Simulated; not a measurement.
**CdF: equation of state with PBE**

CdF:

```
Cd F
1.0
     0.00000    2.53120    2.53120
     2.53120    0.00000    2.53120
     2.53120    2.53120    0.00000
Cd F
1 1
Cartesian
  0.0000 0.0000 0.0000
  2.5312 2.5312 2.5312
```

The cell was built by a generator and needn't be a form met in nature.

```
Program             : unnamed code
Task                : equation of state
Functional          : PBE
Potentials or basis : all-electron LAPW, scalar-relativistic
Basis error allowed : 0.0005 eV/atom
k mesh              : 9 × 9 × 9
Occupations         : fermi-dirac, width 0.05 eV
Spin                : no spin polarisation
```

* Equilibrium volume: 17.34 Å³/atom (rough: see the caveat)
* Bulk modulus: 55 GPa (rough)

Energy against volume, from the lowest point:
| volume (Å³/atom) | energy (meV/atom) |
| --- | --- |
| 15.244 | 55.85 |
| 15.569 | 38.23 |
| 15.893 | 24.43 |
| 16.217 | 14.05 |
| 16.542 | 6.73 |
| 16.866 | 2.14 |
| 17.190 | 0.00 |

All runs of the series together: 55 s on 1 thread of Arm Neoverse V1, with other jobs on the host.

Caveat: the minimum lies near or beyond the end of the volumes run.
